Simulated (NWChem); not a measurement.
C2H2Cl2 cation, doublet; SMILES of the neutral closed-shell parent Cl/C=C/Cl

```xyz
6

Cl     0.0468    -2.1087     0.0000
C     -0.4624    -0.5244     0.0000
C      0.4624     0.5244     0.0000
Cl    -0.0468     2.1087     0.0000
H     -1.5366    -0.3483     0.0000
H      1.5366     0.3483     0.0000
```
Atoms are numbered in this order, from 1.

Results from NWChem. Pople sets run with spherical d functions. Spin-unrestricted. In the optimisation the excess spin sits in au (C2h, its own frame). Coordinates come from a B3LYP/6-31G* (spherical d), spin-unrestricted optimisation. This spin state was assumed; another may lie lower. No stability test was run on the SCF state. Level M06-L/6-31G*: energy and gradient on several grids; changes count from the extra-fine grid, which is no exact limit either.

```
grid     size of the energy change (μHa)  largest change of a gradient component (μHa/bohr)  time, medium = 1 (rough)
-------  -------------------------------  -------------------------------------------------  ------------------------
xcoarse                             5000                                               2000                   about 1
coarse                               600                                                600                   about 1
medium                                40                                                200                   about 1
fine                                < 10                                                 60                   about 1
xfine                               < 10                                               < 30                         2
```
